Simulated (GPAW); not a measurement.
Input of a GPAW 26.7.0 run:

run.py

```python
from ase import Atoms
from ase.dft.bandgap import bandgap
from ase.io import write
from gpaw import GPAW, PW
from gpaw.response.df import DielectricFunction

atoms = Atoms(['Ru', 'Ir'],
              cell=[[2.7013911721, 0.0, 0.0],
                    [0.0, 2.7013911721, 0.0],
                    [0.0, 0.0, 3.8201276149]],
              scaled_positions=[[0.0, 0.0, 0.0],
                                [0.5, 0.5, 0.5]],
              pbc=True)

calc = GPAW(mode=PW(450),
            xc='PBE',
            kpts={'size': (8, 8, 6), 'gamma': True},
            occupations={'name': 'fermi-dirac', 'width': 0.05},
            nbands=29,
            convergence={'density': 1e-06},
            maxiter=150,
            txt='gpaw.txt')
atoms.calc = calc
energy = atoms.get_potential_energy()
calc.write('gs.gpw')
write('result.traj', atoms)
print(f'Energy: {energy:.6f} eV')
print('Fermi level:', round(calc.get_fermi_level(), 4), 'eV')
print(f'Gap: {bandgap(calc)[0]:.4f} eV, direct: {bandgap(calc, direct=True)[0]:.4f} eV')

dense = calc.fixed_density(kpts={'size': (17, 17, 12), 'gamma': True},
                           nbands=42, convergence={'bands': 36, 'eigenstates': 1e-7},
                           update_fermi_level=True, txt='dense.txt')
dense.write('dense.gpw', mode='all')

df = DielectricFunction('dense.gpw', frequencies={'type': 'nonlinear', 'domega0': 0.05, 'omega2': 10},
                        eta=0.1, ecut=50, nbands=36, rate='eta', txt='df.txt')
for direction in ['x', 'z']:
    df.get_dielectric_function(xc='RPA', direction=direction, filename=f'df_{direction}.csv')
```

Potentials or basis: GPAW PAW data sets (gpaw-data 1.2.1), pw.

Command:

```bash
$ OMP_NUM_THREADS=1 python run.py
```

(1) Predict the band gap on the k mesh.

## Answers

(1) none (metal or under the smearing width).

Caveat: the intraband term hangs on this k mesh; the long-wavelength limit can be off by several per cent where d states take part; independent-particle spectra lack excitons.

Time and hardware: the GPAW run behind this (2 atoms in its input) took 3.3 min on one thread of Arm Neoverse V2. The host was shared with other jobs, which can slow a run.
